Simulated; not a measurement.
# BiH: from a guess to a relaxed structure, part 2 of 3

The task: take a trial cell of BiH to zero force and stress.

DFT PBE, scalar-relativistic, plane waves, PAW. The steps go on from the part before.

**4. Relaxation on the finer mesh**

The end of the coarse run is made exact in the group found at a tolerance of 0.06 Å and reduced to its primitive cell.

File input.yaml:

```yaml
crystal:
  lattice:
    - [3.9594136387, 0.0, 0.0]
    - [-1.9797068193, 3.4289527952, 0.0]
    - [0.0, 0.0, 5.5785718836]
  atoms:
    - { symbol: Bi, position: [0.3333333333, 0.6666666667, 0.7184044072] }
    - { symbol: Bi, position: [0.6666666667, 0.3333333333, 0.2184044072] }
    - { symbol: H, position: [0.3333333333, 0.6666666667, 0.3159246028] }
    - { symbol: H, position: [0.6666666667, 0.3333333333, 0.8159246028] }
basis:
  ecutwfc: 420
kpoints:
  mp_grid: { grid: [12, 12, 8] }
hamiltonian:
  xc: pbe
scf:
  occupations: { method: gaussian, width: 0.1 }
output:
  forces: true
  stress: true
  eigenvalues: true
  write_density: true
  write_potential: true
  elf: true
  volumetric_format: npy
relax:
  adjacent_minimum: "off"
  f_tol: 0.01
  max_steps: 80
  cell: { stress_tol: 0.05 }
```

Started as:

```
$ dft run input.yaml --threads 1 --pin off --max-ram 2560MiB --backend cpu --events-out ev --progress --plain --runs-dir out
```

Output:

```text
Warning: RAYON_NUM_THREADS=1 ignored (pool sized by the plan → 1); use --threads N
Engine: dft, x86_64-unknown-linux-gnu
Pseudopotentials: kind: paw
Pseudopotential: Bi, paw, valence charge 15, recommended cutoff 420 eV (normal), Bi.paw
Pseudopotential: H, paw, valence charge 1, recommended cutoff 420 eV (normal), H.paw
Functional definition: PBE
  parameter kappa = 0.804
  parameter beta = 0.06672455060314922
  exchange = pbe_x(kappa = kappa, mu = beta*pi^2/3)
  correlation = pbe_c(beta = beta)
Crystal: 4 atoms, lattice volume = 75.738 Å³
Basis set: ecut = 420 eV, 1507 PW (Γ), exchange–correlation on 54×54×80 points (8 copies of the dense FFT grid, shifted against one another)
Bands: 20, of which v1, the nominal top of the filled ones, is band 16 counted from 1 (15 counted from 0)
Symmetry: 12 space group operations
Space group: P63mc (ITA 186), of the structure as read, at distance tolerance 4.2e-5 Å
k-points: 95 of 1152 (time reversal used)
Non-local potential: Bi, projectors of the file, l = 0: 2, l = 1: 2, l = 2: 2, l = 3: 2
Non-local potential: H, projectors of the file, l = 0: 2, l = 1: 1
PAW form: soft (Blöchl's): semilocal exchange-correlation on the pseudo side does not see the compensation charge
PAW one-centre angular grid: Bi, 590 points (default); XC on 64 Gauss nodes
PAW one-centre angular grid: H, 110 points (default); XC on 64 Gauss nodes
Initial density: superposition of atomic densities (neutral atoms: chi_scale 0, normalization atom), corrected by the library's trained network
Initial wavefunctions: pseudopotential atomic-orbital guess
Functional: x = pbe(κ = 0.804, μ = 0.2195149727645171), c = pbe(β = 0.06672455060314922)
SCF iter   1: F=—  HF=-24822.313411 eV  |F-HF|=—  |Δ(HF+E_count)|=         —  Δρ=1.63e-3  dr2=1.69e-3  ethr=1.77e-3  ⟨swp⟩=5.9  Hψ=9058  notcnv=0
preconditioner: auto → Kerker (q_TF=auto, 2.363 Å⁻¹)  [metal: Δε(μ)=0.025 eV  Ē_g=18.809 eV  σ=0.100 eV  W_gap=0.14  n_scr=22 (ndim 8)  ℏωp=24.1 eV  f_vac=0.000  D(μ)=1.42/eV (n_scr^D=8)]
SCF iter   2: F=—  HF=-24822.312064 eV  |F-HF|=—  |Δ(HF+E_count)|=   1.35e-3  Δρ=9.16e-4  dr2=5.71e-4  ethr=5.27e-6  ⟨swp⟩=2.1  Hψ=4006  notcnv=0
SCF iter   3: F=—  HF=-24822.312352 eV  |F-HF|=—  |Δ(HF+E_count)|=   2.88e-4  Δρ=3.31e-4  dr2=5.83e-5  ethr=1.78e-6  ⟨swp⟩=3.0  Hψ=3417  notcnv=0
SCF iter   4: F=—  HF=-24822.312384 eV  |F-HF|=—  |Δ(HF+E_count)|=   3.19e-5  Δρ=1.30e-4  dr2=1.01e-5  ethr=1.82e-7  ⟨swp⟩=2.8  Hψ=3386  notcnv=0
SCF iter   5: F=—  HF=-24822.312387 eV  |F-HF|=—  |Δ(HF+E_count)|=   2.56e-6  Δρ=2.32e-5  dr2=4.10e-7  ethr=3.17e-8  ⟨swp⟩=2.0  Hψ=3388  notcnv=0
SCF iter   6: F=-24822.312387 eV  HF=-24822.312387 eV  |F-HF|=1.65e-8  |Δ(HF+E_count)|=   3.28e-7  Δρ=5.09e-6  dr2=2.02e-8  ethr=3.13e-10  ⟨swp⟩=11.5  Hψ=14551  notcnv=0
SCF 1 converged in 6 iterations: F = -24822.312387 eV  dr2 = 2.02e-8
  Residual-converged pass: ⟨swp⟩=1.0  Hψ=2284  notcnv=0  max |occ|·‖R‖ = 7.1e-9 eV (tolerance 1.0e-8 eV)  dr2=2.02e-8  dr2_onsite=2.57e-10  max |Δocc| = 2.5e-10
relax step   1: F+E_penalty+E_count = -24822.31238688 eV  Δ(F+E_penalty+E_count) = +0.000e0 eV  max|allowed force component| = 1.873e-2 eV/Å  Δτ_max = 0.0000 Å  P = +0.270 GPa  Ω = 75.738 Å³  (6 SCF iters, dr2 threshold 1.00e-7 eV, accepted)
Crystal: 4 atoms, lattice volume = 77.096 Å³
Basis set: ecut = 420 eV, 1531 PW (Γ), exchange–correlation on 54×54×80 points (8 copies of the dense FFT grid, shifted against one another)
Initial density: handed on by an earlier stage of this run
Initial wavefunctions: those handed on with the density
iter 1 solved again at ethr=3.88e-6 eV; its pass at ethr=3.10e-3 eV (dr2=1.24e-3 eV) is discarded
SCF iter   1: F=—  HF=-24822.319790 eV  |F-HF|=—  |Δ(HF+E_count)|=         —  Δρ=1.20e-3  dr2=1.20e-3  ethr=3.88e-6  ⟨swp⟩=2.9  Hψ=13075  notcnv=0
preconditioner: auto → Kerker (q_TF=auto, 2.356 Å⁻¹)  [metal: Δε(μ)=0.059 eV  Ē_g=18.774 eV  σ=0.100 eV  W_gap=0.33  n_scr=22 (ndim 8)  ℏωp=23.9 eV  f_vac=0.000  D(μ)=1.15/eV (n_scr^D=2)]
SCF iter   2: F=—  HF=-24822.319691 eV  |F-HF|=—  |Δ(HF+E_count)|=   9.85e-5  Δρ=7.35e-4  dr2=5.08e-4  ethr=3.74e-6  ⟨swp⟩=1.0  Hψ=1900  notcnv=0
SCF iter   3: F=—  HF=-24822.319623 eV  |F-HF|=—  |Δ(HF+E_count)|=   6.88e-5  Δρ=1.41e-4  dr2=2.82e-5  ethr=1.59e-6  ⟨swp⟩=1.7  Hψ=2015  notcnv=0
SCF iter   4: F=—  HF=-24822.319646 eV  |F-HF|=—  |Δ(HF+E_count)|=   2.32e-5  Δρ=5.54e-5  dr2=3.53e-6  ethr=8.80e-8  ⟨swp⟩=1.9  Hψ=2112  notcnv=0
SCF iter   5: F=-24822.319647 eV  HF=-24822.319646 eV  |F-HF|=6.76e-8  |Δ(HF+E_count)|=   6.39e-7  Δρ=1.89e-5  dr2=2.50e-7  ethr=1.25e-9  ⟨swp⟩=8.9  Hψ=15683  notcnv=0
SCF 2 converged in 5 iterations: F = -24822.319647 eV  dr2 = 2.50e-7
relax step   2: F+E_penalty+E_count = -24822.31964653 eV  Δ(F+E_penalty+E_count) = -7.260e-3 eV  max|allowed force component| = 3.186e-2 eV/Å  Δτ_max = 0.0307 Å  P = -0.615 GPa  Ω = 77.096 Å³  energy of the carried Pulay correction = -6.162e-4 eV  (5 SCF iters, dr2 threshold 4.00e-7 eV, accepted)
Crystal: 4 atoms, lattice volume = 75.780 Å³
Basis set: ecut = 420 eV, 1519 PW (Γ), exchange–correlation on 54×54×80 points (8 copies of the dense FFT grid, shifted against one another)
iter 1 solved again at ethr=4.34e-6 eV; its pass at ethr=3.10e-3 eV (dr2=1.39e-3 eV) is discarded
SCF iter   1: F=—  HF=-24822.324333 eV  |F-HF|=—  |Δ(HF+E_count)|=         —  Δρ=1.43e-3  dr2=1.38e-3  ethr=4.34e-6  ⟨swp⟩=2.1  Hψ=12723  notcnv=0
preconditioner: auto → Kerker (q_TF=auto, 2.363 Å⁻¹)  [metal: Δε(μ)=0.053 eV  Ē_g=18.843 eV  σ=0.100 eV  W_gap=0.28  n_scr=22 (ndim 8)  ℏωp=24.1 eV  f_vac=0.000  D(μ)=1.23/eV (n_scr^D=2)]
SCF iter   2: F=—  HF=-24822.324159 eV  |F-HF|=—  |Δ(HF+E_count)|=   1.74e-4  Δρ=8.15e-4  dr2=4.95e-4  ethr=4.31e-6  ⟨swp⟩=1.0  Hψ=1900  notcnv=0
SCF iter   3: F=—  HF=-24822.324073 eV  |F-HF|=—  |Δ(HF+E_count)|=   8.57e-5  Δρ=1.35e-4  dr2=2.14e-5  ethr=1.55e-6  ⟨swp⟩=2.0  Hψ=2155  notcnv=0
SCF iter   4: F=—  HF=-24822.324108 eV  |F-HF|=—  |Δ(HF+E_count)|=   3.49e-5  Δρ=3.63e-5  dr2=1.27e-6  ethr=6.67e-8  ⟨swp⟩=2.0  Hψ=2256  notcnv=0
SCF iter   5: F=-24822.324108 eV  HF=-24822.324108 eV  |F-HF|=4.39e-9  |Δ(HF+E_count)|=   1.38e-7  Δρ=1.00e-5  dr2=9.53e-8  ethr=1.25e-9  ⟨swp⟩=10.8  Hψ=16538  notcnv=0
SCF 3 converged in 5 iterations: F = -24822.324108 eV  dr2 = 9.53e-8
  Residual-converged pass: ⟨swp⟩=1.0  Hψ=2284  notcnv=0  max |occ|·‖R‖ = 7.1e-9 eV (tolerance 1.0e-8 eV)  dr2=9.53e-8  dr2_onsite=1.34e-8  max |Δocc| = 1.7e-9
relax step   3: F+E_penalty+E_count = -24822.32410806 eV  Δ(F+E_penalty+E_count) = -4.462e-3 eV  max|allowed force component| = 3.503e-2 eV/Å  Δτ_max = 0.0265 Å  P = +0.216 GPa  Ω = 75.780 Å³  energy of the carried Pulay correction = -1.912e-5 eV  (5 SCF iters, dr2 threshold 4.00e-7 eV, accepted)
[... from here on, the SCF cycles and remarks between the steps are left out ...]
relax step   4: F+E_penalty+E_count = -24822.32674081 eV  Δ(F+E_penalty+E_count) = -2.633e-3 eV  max|allowed force component| = 1.350e-2 eV/Å  Δτ_max = 0.0271 Å  P = +0.256 GPa  Ω = 75.909 Å³  energy of the carried Pulay correction = -7.823e-5 eV  (5 SCF iters, dr2 threshold 2.41e-7 eV, accepted)
relax step   5: F+E_penalty+E_count = -24822.36069968 eV  Δ(F+E_penalty+E_count) = -3.396e-2 eV  max|allowed force component| = 2.806e-2 eV/Å  Δτ_max = 0.0943 Å  P = +0.487 GPa  Ω = 76.540 Å³  energy of the carried Pulay correction = -3.650e-4 eV  (6 SCF iters, dr2 threshold 2.56e-7 eV, accepted)
relax step   6: F+E_penalty+E_count = -24822.48420506 eV  Δ(F+E_penalty+E_count) = -1.235e-1 eV  max|allowed force component| = 9.393e-2 eV/Å  Δτ_max = 0.0771 Å  P = +0.916 GPa  Ω = 76.908 Å³  energy of the carried Pulay correction = -5.314e-4 eV  (5 SCF iters, dr2 threshold 4.00e-7 eV, accepted)
relax step   7: F+E_penalty+E_count = -24822.67159447 eV  Δ(F+E_penalty+E_count) = -1.874e-1 eV  max|allowed force component| = 1.878e-1 eV/Å  Δτ_max = 0.0534 Å  P = +0.984 GPa  Ω = 77.190 Å³  energy of the carried Pulay correction = -6.582e-4 eV  (6 SCF iters, dr2 threshold 4.00e-7 eV, accepted)
relax step   8: F+E_penalty+E_count = -24822.90597240 eV  Δ(F+E_penalty+E_count) = -2.344e-1 eV  max|allowed force component| = 3.189e-2 eV/Å  Δτ_max = 0.0638 Å  P = +1.997 GPa  Ω = 76.767 Å³  energy of the carried Pulay correction = -4.680e-4 eV  (6 SCF iters, dr2 threshold 4.00e-7 eV, accepted)
relax step   9: F+E_penalty+E_count = -24823.06079327 eV  Δ(F+E_penalty+E_count) = -1.548e-1 eV  max|allowed force component| = 2.589e-1 eV/Å  Δτ_max = 0.0443 Å  P = +1.769 GPa  Ω = 77.069 Å³  energy of the carried Pulay correction = -6.037e-4 eV  (6 SCF iters, dr2 threshold 4.00e-7 eV, accepted)
relax step  10: F+E_penalty+E_count = -24822.88421138 eV  Δ(F+E_penalty+E_count) = +1.766e-1 eV  max|allowed force component| = 9.614e-1 eV/Å  Δτ_max = 0.0540 Å  P = -3.650 GPa  Ω = 77.596 Å³  energy of the carried Pulay correction = -8.404e-4 eV  (6 SCF iters, dr2 threshold 4.00e-7 eV, rejected (line search))
relax step  11: F+E_penalty+E_count = -24823.10416951 eV  Δ(F+E_penalty+E_count) = -4.338e-2 eV  max|allowed force component| = 1.336e-1 eV/Å  Δτ_max = 0.0084 Å  P = +0.763 GPa  Ω = 77.229 Å³  energy of the carried Pulay correction = -6.758e-4 eV  (10 SCF iters, accepted)
relax step  12: F+E_penalty+E_count = -24823.11177861 eV  Δ(F+E_penalty+E_count) = -7.609e-3 eV  max|allowed force component| = 3.355e-3 eV/Å  Δτ_max = 0.0031 Å  P = -0.147 GPa  Ω = 77.414 Å³  energy of the carried Pulay correction = -7.589e-4 eV  (5 SCF iters, dr2 threshold 4.00e-7 eV, accepted)
relax step  13: F+E_penalty+E_count = -24823.11200937 eV  Δ(F+E_penalty+E_count) = -2.308e-4 eV  max|allowed force component| = 8.323e-4 eV/Å  Δτ_max = 0.0014 Å  P = -0.007 GPa  Ω = 77.299 Å³  energy of the carried Pulay correction = -7.072e-4 eV  (3 SCF iters, dr2 threshold 3.74e-7 eV, accepted)
relax step  14: F+E_penalty+E_count = -24823.30520800 eV  Δ(F+E_penalty+E_count) = -1.932e-1 eV  max|allowed force component| = 4.548e-2 eV/Å  Δτ_max = 0.0000 Å  P = +3.139 GPa  Ω = 77.299 Å³  stress off target by 8.77e0 GPa  SCF on the basis re-selected at this cell (its energy is not comparable with the rows above)  (8 SCF iters)
relax step  15: F+E_penalty+E_count = -24823.43203725 eV  Δ(F+E_penalty+E_count) = -1.268e-1 eV  max|allowed force component| = 7.667e-3 eV/Å  Δτ_max = 0.0231 Å  P = +2.307 GPa  Ω = 79.375 Å³  energy of the carried Pulay correction = -9.032e-4 eV  (6 SCF iters, dr2 threshold 4.00e-7 eV, accepted)
relax step  16: F+E_penalty+E_count = -24823.51313786 eV  Δ(F+E_penalty+E_count) = -8.110e-2 eV  max|allowed force component| = 3.164e-2 eV/Å  Δτ_max = 0.0248 Å  P = +0.958 GPa  Ω = 83.262 Å³  energy of the carried Pulay correction = -2.624e-3 eV  (6 SCF iters, dr2 threshold 4.00e-7 eV, accepted)
relax step  17: F+E_penalty+E_count = -24823.56260265 eV  Δ(F+E_penalty+E_count) = -4.946e-2 eV  max|allowed force component| = 1.080e-2 eV/Å  Δτ_max = 0.0216 Å  P = +0.462 GPa  Ω = 85.691 Å³  energy of the carried Pulay correction = -3.608e-3 eV  (5 SCF iters, dr2 threshold 4.00e-7 eV, accepted)
relax step  18: F+E_penalty+E_count = -24823.58334664 eV  Δ(F+E_penalty+E_count) = -2.074e-2 eV  max|allowed force component| = 1.398e-2 eV/Å  Δτ_max = 0.0205 Å  P = +0.108 GPa  Ω = 88.087 Å³  energy of the carried Pulay correction = -4.545e-3 eV  (5 SCF iters, dr2 threshold 4.00e-7 eV, accepted)
relax step  19: F+E_penalty+E_count = -24823.58446404 eV  Δ(F+E_penalty+E_count) = -1.117e-3 eV  max|allowed force component| = 1.645e-2 eV/Å  Δτ_max = 0.0078 Å  P = +0.074 GPa  Ω = 88.924 Å³  energy of the carried Pulay correction = -4.868e-3 eV  (5 SCF iters, dr2 threshold 3.38e-7 eV, accepted)
relax step  20: F+E_penalty+E_count = -24823.58445422 eV  Δ(F+E_penalty+E_count) = +9.822e-6 eV  max|allowed force component| = 2.645e-3 eV/Å  Δτ_max = 0.0002 Å  P = -0.007 GPa  Ω = 89.050 Å³  energy of the carried Pulay correction = -4.919e-3 eV  (4 SCF iters, dr2 threshold 5.39e-8 eV, accepted)
relax step  21: F+E_penalty+E_count = -24823.60118196 eV  Δ(F+E_penalty+E_count) = -1.673e-2 eV  max|allowed force component| = 6.805e-3 eV/Å  Δτ_max = 0.0000 Å  P = +0.262 GPa  Ω = 89.050 Å³  stress off target by 6.81e-1 GPa  SCF on the basis re-selected at this cell (its energy is not comparable with the rows above)  (7 SCF iters)
relax step  22: F+E_penalty+E_count = -24823.60434607 eV  Δ(F+E_penalty+E_count) = -3.164e-3 eV  max|allowed force component| = 1.639e-3 eV/Å  Δτ_max = 0.0085 Å  P = +0.136 GPa  Ω = 90.357 Å³  energy of the carried Pulay correction = -5.234e-4 eV  (5 SCF iters, dr2 threshold 4.00e-7 eV, accepted)
relax step  23: F+E_penalty+E_count = -24823.60508411 eV  Δ(F+E_penalty+E_count) = -7.380e-4 eV  max|allowed force component| = 1.074e-2 eV/Å  Δτ_max = 0.0084 Å  P = +0.011 GPa  Ω = 91.755 Å³  energy of the carried Pulay correction = -1.119e-3 eV  (5 SCF iters, dr2 threshold 2.56e-7 eV, accepted)
relax step  24: F+E_penalty+E_count = -24823.60509875 eV  Δ(F+E_penalty+E_count) = -1.464e-5 eV  max|allowed force component| = 1.630e-3 eV/Å  Δτ_max = 0.0012 Å  P = +0.005 GPa  Ω = 91.913 Å³  energy of the carried Pulay correction = -1.185e-3 eV  (4 SCF iters, dr2 threshold 4.38e-8 eV, accepted)
iter 1 solved again at ethr=7.50e-8 eV; its pass at ethr=3.10e-3 eV (dr2=2.40e-5 eV) is discarded
SCF iter   1: F=—  HF=-24823.604783 eV  |F-HF|=—  |Δ(HF+E_count)|=         —  Δρ=2.46e-4  dr2=1.82e-6  ethr=7.50e-8  ⟨swp⟩=3.5  Hψ=15833  notcnv=0
SCF iter   2: F=—  HF=-24823.606287 eV  |F-HF|=—  |Δ(HF+E_count)|=   1.50e-3  Δρ=1.43e-5  dr2=2.02e-7  ethr=5.68e-9  ⟨swp⟩=3.0  Hψ=3684  notcnv=0
SCF iter   3: F=—  HF=-24823.606287 eV  |F-HF|=—  |Δ(HF+E_count)|=   3.85e-8  Δρ=6.26e-6  dr2=5.43e-8  ethr=6.32e-10  ⟨swp⟩=2.0  Hψ=3417  notcnv=0
SCF iter   4: F=—  HF=-24823.606287 eV  |F-HF|=—  |Δ(HF+E_count)|=   7.87e-8  Δρ=1.03e-6  dr2=1.54e-9  ethr=1.70e-10  ⟨swp⟩=2.0  Hψ=3396  notcnv=0
SCF iter   5: F=—  HF=-24823.606287 eV  |F-HF|=—  |Δ(HF+E_count)|=   3.25e-9  Δρ=6.56e-7  dr2=4.02e-10  ethr=4.82e-12  ⟨swp⟩=2.0  Hψ=3419  notcnv=0
SCF iter   6: F=-24823.606287 eV  HF=-24823.606287 eV  |F-HF|=1.46e-11  |Δ(HF+E_count)|=  2.15e-10  Δρ=7.61e-8  dr2=5.92e-12  ethr=1.00e-12  ⟨swp⟩=5.0  Hψ=10800  notcnv=0
SCF 25 converged in 6 iterations: F = -24823.606287 eV  dr2 = 5.92e-12
relax step  25: F+E_penalty+E_count = -24823.60628707 eV  Δ(F+E_penalty+E_count) = -1.188e-3 eV  max|allowed force component| = 1.703e-3 eV/Å  Δτ_max = 0.0000 Å  P = +0.001 GPa  Ω = 91.913 Å³  stress off target by 3.53e-3 GPa  SCF on the basis re-selected at this cell (its energy is not comparable with the rows above)  (6 SCF iters)
basis re-selected at this cell: Δ(F+E_penalty+E_count) = -1.188e-3 eV, ΔP = -0.004 GPa vs the last step (what re-selecting the basis moved, of the pressure what is left beyond the Pulay correction that the steps carried, after the strain that the cell walked since its last selection, with what the two solves' SCF thresholds leave and, on support functions, any second-order correction that the steps lacked; it is no measure of the basis error at this ecutwfc). This SCF's stress stands 3.53e-3 GPa from its target on what of the cell is left free (relax.cell.stress_tol is 5.00e-2 GPa) and its largest allowed force component is 1.70e-3 eV/Å (relax.f_tol is 1.00e-2 eV/Å): within both
SCF converged after 6 iterations
Free energy (F): -24823.606287 eV
Harris-Foulkes:  -24823.606287 eV  (|F-HF|=1.46e-11)
Internal energy: -24823.600389 eV  (E = F + TS)
E sigma→0 (E₀):  -24823.603338 eV
Entropy (-TS):   -0.005898 eV (-1.474 meV/atom)
Fermi energy:    7.169676 eV
--- Per-component energies (eV) ---
  E_band       = -299.282152
  E_kinetic    = 628.937800
  E_local      = -3522.699009  (includes V_loc(G=0)·N_el)
  E_nonlocal   = 1122.296905
  E_hartree    = 1177.470710
  E_xc         = -318.819712
  E_vxc        = -309.367214  (∫ρ·V_xc dr)
  E_paw        = -21327.356169  (= ΣΔE_a)
  E_vpaw       = -573.388973  (= ΣTr[D̂ρ^β])
  E_aug_tail   = -0.003137  (compensation charges beyond the density's cutoff)
  E_ewald      = -2583.427777
  E_smearing   = -0.005898  (= −TS)
  E_closure    = 0.000000  (closes the sum)
  Σ components = -24823.606287   (vs F -24823.606287, Δ=0.00e0)
--- Forces (eV/Å), atoms counted from 1 ---
  atom   1  Bi    -0.00000000     0.00000000    -0.00170291
  atom   2  Bi     0.00000000    -0.00000000    -0.00170291
  atom   3  H     -0.00000000     0.00000000     0.00170311
  atom   4  H     -0.00000000    -0.00000000     0.00170311
  max |Σ_I F_I| component: 3.98e-7 eV/Å
--- Stress (GPa, compression-positive) ---
       -0.000887      -0.000000       0.000000
       -0.000000      -0.000887       0.000000
        0.000000       0.000000       0.003529
  P = ⅓ Tr σ = 0.0006 GPa (0.006 kbar)
--- Band table (eV; the first three rows and the last of 95) ---
  k-point 0: bands = ["-15.9254", "-15.9183", "-15.8908", "-15.8908", "-15.8907", "-15.8907", "-15.7728", "-15.7728", "-15.7718", "-15.7718", "-5.6472", "-5.2874", "1.1443", "3.8635", "7.2082", "11.8273", "11.8333", "11.8333", "12.0139", "12.0139"]
  k-point 1: bands = ["-15.9251", "-15.9186", "-15.8908", "-15.8908", "-15.8907", "-15.8907", "-15.7728", "-15.7728", "-15.7718", "-15.7718", "-5.6351", "-5.3030", "1.2150", "3.6703", "7.4614", "11.6863", "11.8399", "11.8399", "12.0067", "12.0067"]
  k-point 2: bands = ["-15.9243", "-15.9193", "-15.8908", "-15.8908", "-15.8907", "-15.8907", "-15.7727", "-15.7727", "-15.7720", "-15.7720", "-5.6000", "-5.3464", "1.4224", "3.2191", "8.0894", "11.2621", "11.8588", "11.8588", "11.9865", "11.9865"]
  k-point 94: bands = ["-15.8264", "-15.8264", "-15.8205", "-15.8205", "-15.8190", "-15.8190", "-15.8159", "-15.8159", "-15.8157", "-15.8157", "-2.9080", "-2.9080", "3.7064", "3.7064", "4.6163", "4.6163", "5.0872", "5.0872", "10.5261", "10.5261"]
--- Relaxed structure (22 steps of the walk, 21 accepted, 3 SCFs on fresh bases) ---
  F+E_penalty+E_count = -24823.60628707 eV   max|allowed force component| = 1.703e-3 eV/Å   (the final SCF, on the basis selected at the relaxed cell)
  cell:  # Å, volume = 91.9126 Å³
    - [3.4688113764093833, -2.5290574206152165e-11, 7.574714367597153e-33]
    - [-1.7344056881827892, 3.004078772919636, 3.301434851821746e-33]
    - [-4.8971098714259525e-33, 3.7485254868946424e-33, 8.820294876240217]
  atoms:
    - { symbol: Bi, position: [0.3333333333333332, 0.6666666666666665, 0.6210519325776127] }
    - { symbol: Bi, position: [0.6666666666666665, 0.33333333333333326, 0.12105193257761282] }
    - { symbol: H, position: [0.3333333333333332, 0.6666666666666665, 0.4132770774223872] }
    - { symbol: H, position: [0.6666666666666665, 0.33333333333333326, 0.9132770774223874] }
```

Run time: 4.9 min. Hardware: 1 thread of Intel Xeon at 2.60GHz (Ice Lake), shared host; peak memory 0.55 GiB.

Relaxation path:

| step | E - E(step 1) (eV/cell) | largest force component (eV/Å) | pressure (GPa) | volume (Å³) |
| --- | --- | --- | --- | --- |
| 1 | 0.0000 | 0.0187 | 0.27 | 75.74 |
| 2 | -0.0073 | 0.0319 | -0.62 | 77.10 |
| 3 | -0.0117 | 0.0350 | 0.22 | 75.78 |
| 4 | -0.0144 | 0.0135 | 0.26 | 75.91 |
| 5 | -0.0483 | 0.0281 | 0.49 | 76.54 |
| 6 | -0.1718 | 0.0939 | 0.92 | 76.91 |
| 7 | -0.3592 | 0.1878 | 0.98 | 77.19 |
| 8 | -0.5936 | 0.0319 | 2.00 | 76.77 |
| 9 | -0.7484 | 0.2589 | 1.77 | 77.07 |
| 10 | -0.5718 | 0.9614 | -3.65 | 77.60 |
| 11 | -0.7918 | 0.1336 | 0.76 | 77.23 |
| 12 | -0.7994 | 0.0034 | -0.15 | 77.41 |
| 13 | -0.7996 | 0.0008 | -0.01 | 77.30 |
| 14 | -0.9928 | 0.0455 | 3.14 | 77.30 |
| 15 | -1.1196 | 0.0077 | 2.31 | 79.38 |
| 16 | -1.2008 | 0.0316 | 0.96 | 83.26 |
| 17 | -1.2502 | 0.0108 | 0.46 | 85.69 |
| 18 | -1.2710 | 0.0140 | 0.11 | 88.09 |
| 19 | -1.2721 | 0.0164 | 0.07 | 88.92 |
| 20 | -1.2721 | 0.0026 | -0.01 | 89.05 |
| 21 | -1.2888 | 0.0068 | 0.26 | 89.05 |
| 22 | -1.2920 | 0.0016 | 0.14 | 90.36 |
| 23 | -1.2927 | 0.0107 | 0.01 | 91.75 |
| 24 | -1.2927 | 0.0016 | 0.00 | 91.91 |
| 25 | -1.2939 | 0.0017 | 0.00 | 91.91 |

Step 1 is the start. Steps 14, 21, 25 each repeat the geometry before them on a plane-wave basis chosen anew, so the energy can jump there without any move. Step 10 was tried and not accepted.

|  | before | after | change |
| --- | --- | --- | --- |
| a (Å) | 3.959 | 3.469 | -12.4 % |
| b (Å) | 3.959 | 3.469 | -12.4 % |
| c (Å) | 5.579 | 8.820 | +58.1 % |
| volume (Å³/atom) | 18.93 | 22.98 | +21.4 % |
| shortest distance (Å) | 2.245 | 1.833 | -18.4 % |
| space group (0.01 Å) | P6_3mc | P6_3mc | same |

The end holds layers, chains or molecules that no bond joins, and this functional has no dispersion term, so the space between them comes out too large.

The run keeps the 12 symmetry operations of the start, so it could not have lowered the symmetry.

Density in a lattice plane of the grid's cell (edges 3.47 and 8.82 Å, at 0.333 of the third edge), which holds Bi and H.

Values in e/Å³, 12 rows by 6 columns:
```
0.05 0.02 0.05 0.33 1.66 0.33
0.03 0.02 0.03 0.08 0.17 0.08
0.09 0.12 0.09 0.06 0.05 0.06
0.32 0.52 0.33 0.14 0.09 0.14
0.33 0.53 0.33 0.14 0.10 0.14
0.11 0.16 0.11 0.06 0.04 0.06
0.05 0.08 0.05 0.02 0.02 0.02
0.03 0.03 0.03 0.03 0.04 0.03
0.09 0.05 0.09 0.27 0.46 0.27
0.32 0.13 0.33 2.64 5.75 2.63
0.33 0.13 0.33 3.05 6.48 3.04
0.11 0.05 0.11 0.39 0.73 0.39
```
Columns run along the first of these edges and rows up along the second, over one cell in 6 and 12 even steps from the bottom left corner. Atoms in the plane (fractional): Bi at (0.67, 0.12), H at (0.67, 0.91).

ELF in the same plane.

Ten even steps from '0' (0.02) to '9' (1.00):
```
2001599997
2001799998
0000279984
0010001100
2443100001
4444321123
4444432234
3443332233
3333322222
2232111011
2443100001
2563100000
0110000000
0000124431
3102455554
4223444344
4334430024
3333420114
3223332233
2112334433
```
Columns run along the first of these edges and rows up along the second, over one cell in 10 and 20 even steps from the bottom left corner. Atoms in the plane (fractional): Bi at (0.67, 0.12), H at (0.67, 0.91).

Both are smooth fields of the valence electrons: close to the nuclei they are not physical.

The highest ELF values outside the cores: 1.00 at H; 0.59 beside Bi, off the lines to its neighbours, 1.3 Å from Bi.

(Continued in part 3 of 3.)
